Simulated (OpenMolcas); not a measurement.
# C7H5ClO2 (4-chlorobenzoic acid): a chain of runs

Aim: a series of 8 runs (HF/ANO-S-MB, CASSCF(6,6)/ANO-S-VDZ, CASPT2(6,6)/ANO-S-VDZ) of C7H5ClO2 (4-chlorobenzoic acid). The setting varied is the number of roots. 

The results are computed with OpenMolcas 26.06.

## Step 1: The molecule

The species is C7H5ClO2 (15 atoms), meant as a singlet with charge 0. As SMILES, `O=C(O)c1ccc(Cl)cc1`. Geometry: relaxed at GFN2-xTB. This is one conformer, not always the lowest.

Bond lengths: O1–C2 1.206 Å, C2–O3 1.342 Å, C2–C4 1.480 Å, C4–C5 1.394 Å, C5–C6 1.380 Å, C6–C7 1.388 Å, C7–Cl8 1.724 Å, C7–C9 1.388 Å, C4–C10 1.393 Å, C9–C10 1.381 Å, O3–H11 0.970 Å, C5–H12 1.079 Å, C6–H13 1.078 Å, C9–H14 1.079 Å, C10–H15 1.078 Å. Some angles: O1–C2–O3 122.0°, O1–C2–C4 124.6°, O3–C2–C4 113.4°, C2–C4–C5 118.5°, C2–C4–C10 121.7°, C5–C4–C10 119.8°, C4–C5–C6 120.4°, C5–C6–C7 119.2°, C6–C7–Cl8 119.5°, C6–C7–C9 121.0°.

## Step 2: A single-point energy at HF/ANO-S-MB (run 1)

File geom.xyz:

```xyz
15

O      2.977580    -0.255070    -0.280710
C      1.910450    -0.698080    -0.625190
O      1.810340    -1.727630    -1.480480
C      0.600410    -0.184640    -0.167500
C      0.580420     0.889580     0.720470
C     -0.619710     1.399310     1.172110
C     -1.806800     0.829660     0.731850
Cl    -3.310300     1.460430     1.292200
C     -1.802430    -0.240860    -0.152040
C     -0.598300    -0.746670    -0.600940
H      2.696710    -2.020020    -1.743530
H      1.519690     1.310940     1.044500
H     -0.643030     2.230230     1.859260
H     -2.735680    -0.669530    -0.482080
H     -0.579360    -1.577640    -1.287900
```

File step1.inp:

```
* C7H5ClO2 Hartree-Fock
&GATEWAY
Coord
geom.xyz
Basis
ANO-S-MB
Group
NoSym
&SEWARD
&SCF
PrOrbitals
0
```

Started as:

```bash
export MOLCAS_MEM=1860
pymolcas step1.inp > step1.log
```

Log, shortened:

```text
--- Start Module: gateway ---
[...]
--- Stop Module: gateway /rc=_RC_ALL_IS_WELL_ ---
--- Start Module: seward ---
[...]
      Basis functions           59
--- Stop Module: seward /rc=_RC_ALL_IS_WELL_ ---
[...]
--- Start Module: scf ---
[...]
       Convergence after  13 Iterations
[...]
::    Total SCF energy                               -876.3951308511
[...]
      Total spin, S                                     0.0000000000
[...]
      Total electronic charge=   80.000000
      Total            charge=   -0.000000
[...]
      Dipole Moment (debye):
      Origin of the operator (angstrom)=   -0.3830    0.2154    0.1881
                   X= -2.7421E-01               Y= -8.8588E-01               Z= -7.2948E-01           Total=  1.1799E+00
      Quadrupole Moment (debye*angstrom):
[...]
--- Stop Module: scf /rc=_RC_ALL_IS_WELL_ ---
[...]
```

Run time: 9.9 s. Hardware: 1 thread of Arm Neoverse N1, shared host; peak memory 0.39 GiB.

## Step 3: A single-point energy at CASSCF(6,6)/ANO-S-VDZ (RICD fitting) (run 2)

geom.xyz is that of step 2.

File step2.input:

```
&gateway
coord = geom.xyz
basis = ANO-S-MB
group = NoSym
&seward
&rasscf
fileorb = $CurrDir/step1.ScfOrb
alter = 1
1 37 38
spin = 1
nactel = 6 0 0
inactive = 37
ras2 = 6
orblisting = Nothing
>>> COPY $Project.RunFile RUNFIL1
>>> COPY $Project.RasOrb INPORB
&gateway
coord = geom.xyz
basis = ANO-S-VDZ
group = NoSym
ricd
&seward
>>> COPY $Project.RunFile RUNFIL2
&expbas
&rasscf
fileorb = $Project.ExpOrb
spin = 1
nactel = 6 0 0
inactive = 37
ras2 = 6
orblisting = Nothing
```

Started as:

```bash
export MOLCAS_MEM=1860
pymolcas step2.input > step2.log
```

Log, shortened:

```text
--- Start Module: gateway ---
[...]
--- Stop Module: gateway /rc=_RC_ALL_IS_WELL_ ---
[...]
      Basis functions           59
[...]
      Number of active orbitals                  6
[...]
      Spin quantum number                      0.0
[...]
      Active orbitals                            6
[...]
      Number of CSFs                           175
[...]
      Number of root(s) required                 1
[...]
      Convergence after 41 iterations
[...]
      printout of CI-coefficients larger than  0.05 for root  1
      energy=    -876.475382
      conf/sym  111111     Coeff  Weight
             1  222000  -0.93992 0.88345
            11  220200   0.05747 0.00330
            16  220002   0.07453 0.00555
            21  2ud0ud  -0.05987 0.00358
            26  u2du0d  -0.11466 0.01315
            31  202020   0.13360 0.01785
[...]
      Natural orbitals and occupation numbers for root  1
      sym 1:   1.894675   1.929065   1.934155   0.109331   0.070085   0.062689
      ************************************************************************************************************************
      *                                                    Final results                                                     *
[...]
::    RASSCF root number  1 Total energy:   -876.47538185
[...]
      Basis functions          104
[...]
--- Start Module: expbas ---
[...]
--- Stop Module: expbas /rc=_RC_ALL_IS_WELL_ ---
--- Start Module: rasscf ---
[...]
      Convergence after 28 iterations
[...]
      Natural orbitals and occupation numbers for root  1
      sym 1:   1.921719   1.931564   1.937950   0.083612   0.067143   0.058012
      ************************************************************************************************************************
      *                                                    Final results                                                     *
[...]
::    RASSCF root number  1 Total energy:   -877.14766005
[...]
      Total electronic charge=   80.000000
      Total            charge=   -0.000000
[...]
      Dipole Moment (debye):
      Origin of the operator (angstrom)=   -0.3830    0.2154    0.1881
                   X=  5.1827E-01               Y= -1.1302E+00               Z= -9.5059E-01           Total=  1.5651E+00
      Quadrupole Moment (debye*angstrom):
[...]
--- Stop Module: rasscf /rc=_RC_ALL_IS_WELL_ ---
[...]
```

It took 34 s on 1 thread of Arm Neoverse N1, shared host; peak memory 0.39 GiB.

Runs 3 to 7 aren't shown in full; the table further down has their settings and results.

## Step 4: The excited states at CASPT2(6,6)/ANO-S-VDZ (RICD fitting, ipea shift 0.25 Eh, pt2 variant MS, 8 states averaged) (run 8)

geom.xyz is that of step 3.

File step8.inp:

```
&gateway
coord=geom.xyz
basis=ANO-S-VDZ
group=NoSym
ricd
&seward
&rasscf
fileorb=$CurrDir/step2.RasOrb
spin=1
nactel=6 0 0
inactive=37
ras2=6
ciroot=8 8 1
orblisting=Nothing
&caspt2
multistate=all
imaginary=0.2
```

Started as:

```bash
export MOLCAS_MEM=1860
pymolcas step8.inp > step8.log
```

Log:

```text
--- Start Module: gateway ---

                                              &GATEWAY

                       available to each process: 1.9 GB of memory, 1 thread

++    Symmetry information:
      ---------------------

                    Character Table for C1

                             E
                    a        1  x, y, xy, Rz, z, xz, Ry, yz, Rx, I
--

++    Basis set information:
      ----------------------

      Basis set label: O.ANO-S...3S2P.

      Electronic valence basis set:
      ------------------
      Associated Effective Charge   8.000000 au
      Associated Actual Charge      8.000000 au
      Nuclear Model: Point charge

      Shell  nPrim  nBasis  Cartesian Spherical Contaminant
         s      10       3        X
         p       6       2        X

      Basis set label: C.ANO-S...3S2P.

      Electronic valence basis set:
      ------------------
      Associated Effective Charge   6.000000 au
      Associated Actual Charge      6.000000 au
      Nuclear Model: Point charge

      Shell  nPrim  nBasis  Cartesian Spherical Contaminant
         s      10       3        X
         p       6       2        X

      Basis set label: O.ANO-S...3S2P.

      Electronic valence basis set:
      ------------------
      Associated Effective Charge   8.000000 au
      Associated Actual Charge      8.000000 au
      Nuclear Model: Point charge

      Shell  nPrim  nBasis  Cartesian Spherical Contaminant
         s      10       3        X
         p       6       2        X

      Basis set label: C.ANO-S...3S2P.

      Electronic valence basis set:
      ------------------
      Associated Effective Charge   6.000000 au
      Associated Actual Charge      6.000000 au
      Nuclear Model: Point charge

      Shell  nPrim  nBasis  Cartesian Spherical Contaminant
         s      10       3        X
         p       6       2        X

      Basis set label: CL.ANO-S...4S3P.

      Electronic valence basis set:
      ------------------
      Associated Effective Charge  17.000000 au
      Associated Actual Charge     17.000000 au
      Nuclear Model: Point charge

      Shell  nPrim  nBasis  Cartesian Spherical Contaminant
         s      13       4        X
         p      10       3        X

      Basis set label: C.ANO-S...3S2P.

      Electronic valence basis set:
      ------------------
      Associated Effective Charge   6.000000 au
      Associated Actual Charge      6.000000 au
      Nuclear Model: Point charge

      Shell  nPrim  nBasis  Cartesian Spherical Contaminant
         s      10       3        X
         p       6       2        X

      Basis set label: H.ANO-S...2S.

      Electronic valence basis set:
      ------------------
      Associated Effective Charge   1.000000 au
      Associated Actual Charge      1.000000 au
      Nuclear Model: Point charge

      Shell  nPrim  nBasis  Cartesian Spherical Contaminant
         s       7       2        X
--

++    Molecular structure info:
      -------------------------

                    ************************************************
                    **** Cartesian Coordinates / bohr, angstrom ****
                    ************************************************

     Center  Label                x              y              z                     x              y              z
        1      O1               5.626811      -0.482012      -0.530465              2.977580      -0.255070      -0.280710
        2      C2               3.610227      -1.319180      -1.181438              1.910450      -0.698080      -0.625190
        3      O3               3.421047      -3.264748      -2.797702              1.810340      -1.727630      -1.480480
[... 11 lines of this table left out ...]
       15      H15             -1.094832      -2.981308      -2.433778             -0.579360      -1.577640      -1.287900

                    ***************************************
                    *    InterNuclear Distances / bohr    *
                    ***************************************

               1 O1            2 C2            3 O3            4 C4            5 C5            6 C6
    1 O1       0.000000
    2 C2       2.278426        0.000000
    3 O3       4.213000        2.536401        0.000000
    4 C4       4.499261        2.796096        4.459379        0.000000
[... 10 lines of this table left out ...]
   15 H15      7.419539        5.144765        4.539376        4.047546        6.398841        7.298236

               7 C7            8 CL8           9 C9           10 C10          11 H11          12 H12
    7 C7       0.000000
    8 CL8      3.257997        0.000000
    9 C9       2.623450        5.089608        0.000000
   10 C10      4.520207        7.513940        2.609796        0.000000
[... 4 lines of this table left out ...]
   15 H15      6.375156        9.130491        4.041125        2.037738        6.306119        8.059631

              13 H13          14 H14          15 H15
   13 H13      0.000000
   14 H14      8.077262        0.000000
   15 H15      9.336193        4.676347        0.000000

                    *******************************************
                    *    InterNuclear Distances / angstrom    *
                    *******************************************

[... 112 lines left out ...]
      Nuclear repulsion energy =  548.15885912
[... 78 lines left out ...]
      Convergence after 42 iterations
[... 11 lines left out ...]
      energy=    -877.136944
[... 10 lines left out ...]
      energy=    -876.964135
[... 8 lines left out ...]
      energy=    -876.861358
[... 8 lines left out ...]
      energy=    -876.848233
[... 8 lines left out ...]
      energy=    -876.839921
[... 8 lines left out ...]
      energy=    -876.796122
[... 8 lines left out ...]
      energy=    -876.795442
[... 8 lines left out ...]
      energy=    -876.725708
[... 10 lines left out ...]
      Natural orbitals and occupation numbers for root  2
[... 8 lines left out ...]
      Natural orbitals and occupation numbers for root  5
[... 8 lines left out ...]
      Natural orbitals and occupation numbers for root  8
[... 10 lines left out ...]
      RASSCF energy for state  8                   -876.72570792
[... 13 lines left out ...]
::    RASSCF root number  2 Total energy:   -876.96413501
[... 2 lines left out ...]
::    RASSCF root number  5 Total energy:   -876.83992128
[... 2 lines left out ...]
::    RASSCF root number  8 Total energy:   -876.72570792
[... 100 lines left out ...]
      Von Neumann Entropy (Root   2) =  2.02579
[... 133 lines left out ...]
      Dipole Moment (debye):
[... 166 lines left out ...]
      Von Neumann Entropy (Root   5) =  2.22331
[... 133 lines left out ...]
      Dipole Moment (debye):
[... 164 lines left out ...]
      Von Neumann Entropy (Root   8) =  2.24976
[... 101 lines left out ...]
      Natural orbitals for root   2 are written to the RASORB.2 file
[... 2 lines left out ...]
      Natural orbitals for root   5 are written to the RASORB.5 file
[... 2 lines left out ...]
      Natural orbitals for root   8 are written to the RASORB.8 file
[... 2 lines left out ...]
      Spin density orbitals for root   3 are written to the SPDORB.3 file
[... 2 lines left out ...]
      Spin density orbitals for root   6 are written to the SPDORB.6 file
[... 57 lines left out ...]
      Imaginary shift                            0.20
[... 44 lines left out ...]
      Reference energy:        -877.1369441956
[... 31 lines left out ...]
 Compute H0 matrices for state    2
[... 30 lines left out ...]
      Total energy:            -877.7380324357
[... 55 lines left out ...]
  FINAL CASPT2 RESULT:
[... 7 lines left out ...]
      Reference weight:           0.74996
[... 54 lines left out ...]
      Reference energy:        -876.8482329825
[... 33 lines left out ...]
 Compute H0 matrices for state    5
[... 30 lines left out ...]
      Total energy:            -877.6167878791
[... 54 lines left out ...]
  FINAL CASPT2 RESULT:
[... 7 lines left out ...]
      Reference weight:           0.73049
[... 54 lines left out ...]
      Reference energy:        -876.7954418814
[... 33 lines left out ...]
 Compute H0 matrices for state    8
[... 30 lines left out ...]
      Total energy:            -877.5428153625
[... 25 lines left out ...]
::    CASPT2 Root  2     Total energy:   -877.73803244
[... 2 lines left out ...]
::    CASPT2 Root  5     Total energy:   -877.61678788
[... 2 lines left out ...]
::    CASPT2 Root  8     Total energy:   -877.54281536
[... 20 lines left out ...]
                6               7               8
   6     -1754.64206273
   7        -0.00034383  -1754.64114736
   8         0.00049188      0.00557441  -1754.54281536

       Total MS-CASPT2 energies:
::    MS-CASPT2 Root  1     Total energy:   -877.92510398
::    MS-CASPT2 Root  2     Total energy:   -877.73823515
::    MS-CASPT2 Root  3     Total energy:   -877.70054678
::    MS-CASPT2 Root  4     Total energy:   -877.65786473
::    MS-CASPT2 Root  5     Total energy:   -877.64054271
::    MS-CASPT2 Root  6     Total energy:   -877.62061622
::    MS-CASPT2 Root  7     Total energy:   -877.60079405
::    MS-CASPT2 Root  8     Total energy:   -877.53611983

       Eigenvectors:
            0.99386899     -0.00344290     -0.01221710      0.00036796     -0.00505244
            0.00309887      0.99877551     -0.00902534     -0.04639668      0.00011832
           -0.00972356     -0.00579675     -0.75426327      0.01479957      0.29804791
[... 13 lines of this table left out ...]
            0.06976761     -0.00269080      0.98618203

--

  THE ORIGINAL CI ARRAYS ARE NOW MIXED AS LINEAR
  COMBINATIONS, GIVEN BY THE EIGENVECTORS.
  A NEW JOBIPH FILE NAMED 'JOBMIX' IS PREPARED.
********************************************************************************

++ Mixed CI coefficients:
  The CI coefficients for the MIXED state nr.   1
--------------------------------------------------------------------------------
 CI COEFFICIENTS LARGER THAN  5.00E-02
  Occupation of active orbitals, and spin coupling
  of open shells. (u,d: Spin up or down).
  SGUGA info is (Midvert:IsyUp:UpperWalk/LowerWalk)
        Conf  SGUGA info        Occupation    Coefficient         Weight
           1  ( 1:1:   1/   1)   222000         -0.963945       0.929190
          21  ( 3:1:   5/   2)   2ud0ud         -0.098947       0.009791
          26  ( 3:1:   4/   3)   u2du0d         -0.082890       0.006871
          29  ( 3:1:   1/   4)   202200          0.055666       0.003099
          31  ( 3:1:   3/   4)   202020          0.107166       0.011485
          41  ( 3:1:   1/   6)   022200          0.086055       0.007406
          53  ( 4:1:   1/   3)   uu2dd0          0.122447       0.014993

  The CI coefficients for the MIXED state nr.   2
--------------------------------------------------------------------------------
 CI COEFFICIENTS LARGER THAN  5.00E-02
  Occupation of active orbitals, and spin coupling
  of open shells. (u,d: Spin up or down).
  SGUGA info is (Midvert:IsyUp:UpperWalk/LowerWalk)
        Conf  SGUGA info        Occupation    Coefficient         Weight
           5  ( 2:1:   1/   2)   2u2d00          0.689417       0.475296
           6  ( 2:1:   2/   2)   2u20d0         -0.077588       0.006020
           8  ( 2:1:   1/   3)   u22d00         -0.123477       0.015247
[... 15 lines of this table left out ...]
         118  ( 5:1:   7/   8)   0u2d02         -0.066621       0.004438

  The CI coefficients for the MIXED state nr.   3
--------------------------------------------------------------------------------
 CI COEFFICIENTS LARGER THAN  5.00E-02
  Occupation of active orbitals, and spin coupling
  of open shells. (u,d: Spin up or down).
  SGUGA info is (Midvert:IsyUp:UpperWalk/LowerWalk)
        Conf  SGUGA info        Occupation    Coefficient         Weight
           5  ( 2:1:   1/   2)   2u2d00         -0.156163       0.024387
           6  ( 2:1:   2/   2)   2u20d0         -0.188475       0.035523
           8  ( 2:1:   1/   3)   u22d00         -0.922565       0.851126
[... 7 lines of this table left out ...]
         105  ( 5:1:   2/   7)   u02d20         -0.097196       0.009447

  The CI coefficients for the MIXED state nr.   4
--------------------------------------------------------------------------------
 CI COEFFICIENTS LARGER THAN  5.00E-02
  Occupation of active orbitals, and spin coupling
  of open shells. (u,d: Spin up or down).
  SGUGA info is (Midvert:IsyUp:UpperWalk/LowerWalk)
        Conf  SGUGA info        Occupation    Coefficient         Weight
           3  ( 2:1:   2/   1)   22u0d0         -0.092600       0.008575
           5  ( 2:1:   1/   2)   2u2d00          0.562015       0.315861
           6  ( 2:1:   2/   2)   2u20d0          0.221187       0.048924
[... 14 lines of this table left out ...]
         113  ( 5:1:   2/   8)   0u2d20         -0.104589       0.010939

  The CI coefficients for the MIXED state nr.   5
--------------------------------------------------------------------------------
 CI COEFFICIENTS LARGER THAN  5.00E-02
  Occupation of active orbitals, and spin coupling
  of open shells. (u,d: Spin up or down).
  SGUGA info is (Midvert:IsyUp:UpperWalk/LowerWalk)
        Conf  SGUGA info        Occupation    Coefficient         Weight
           2  ( 2:1:   1/   1)   22ud00         -0.146918       0.021585
           5  ( 2:1:   1/   2)   2u2d00         -0.105410       0.011111
           6  ( 2:1:   2/   2)   2u20d0          0.872350       0.760995
[... 11 lines of this table left out ...]
         112  ( 5:1:   1/   8)   0u22d0          0.114711       0.013159

  The CI coefficients for the MIXED state nr.   6
--------------------------------------------------------------------------------
 CI COEFFICIENTS LARGER THAN  5.00E-02
  Occupation of active orbitals, and spin coupling
  of open shells. (u,d: Spin up or down).
  SGUGA info is (Midvert:IsyUp:UpperWalk/LowerWalk)
        Conf  SGUGA info        Occupation    Coefficient         Weight
           2  ( 2:1:   1/   1)   22ud00         -0.547335       0.299576
           6  ( 2:1:   2/   2)   2u20d0         -0.213620       0.045633
           7  ( 2:1:   3/   2)   2u200d         -0.059731       0.003568
[... 23 lines of this table left out ...]
         115  ( 5:1:   4/   8)   0u2dud         -0.120210       0.014450

  The CI coefficients for the MIXED state nr.   7
--------------------------------------------------------------------------------
 CI COEFFICIENTS LARGER THAN  5.00E-02
  Occupation of active orbitals, and spin coupling
  of open shells. (u,d: Spin up or down).
  SGUGA info is (Midvert:IsyUp:UpperWalk/LowerWalk)
        Conf  SGUGA info        Occupation    Coefficient         Weight
           3  ( 2:1:   2/   1)   22u0d0          0.522061       0.272548
           5  ( 2:1:   1/   2)   2u2d00          0.127329       0.016213
           7  ( 2:1:   3/   2)   2u200d          0.379421       0.143960
[... 19 lines of this table left out ...]
         117  ( 5:1:   6/   8)   0u202d          0.083534       0.006978

  The CI coefficients for the MIXED state nr.   8
--------------------------------------------------------------------------------
 CI COEFFICIENTS LARGER THAN  5.00E-02
  Occupation of active orbitals, and spin coupling
  of open shells. (u,d: Spin up or down).
  SGUGA info is (Midvert:IsyUp:UpperWalk/LowerWalk)
        Conf  SGUGA info        Occupation    Coefficient         Weight
           1  ( 1:1:   1/   1)   222000         -0.159263       0.025365
           2  ( 2:1:   1/   1)   22ud00          0.060258       0.003631
           8  ( 2:1:   1/   3)   u22d00          0.073564       0.005412
[... 20 lines of this table left out ...]
         150  ( 6:1:   1/   6)   002220          0.129260       0.016708

--

--- Stop Module: caspt2 /rc=_RC_ALL_IS_WELL_ ---
--- Module caspt2 spent 43 seconds ---

.##################.
.# Happy landing! #.
.##################.

    Timing: Wall=77.85 User=69.38 System=7.85
```

Run time: 78 s. Hardware: 1 thread of Arm Neoverse N1, shared host; peak memory 0.1 GiB.

The roots found:

```
excited state  energy (eV)
            1        5.085
            2        6.111
            3        7.272
            4        7.743
            5        8.286
            6        8.825
            7       10.585
```

[end of part 1 of 2]
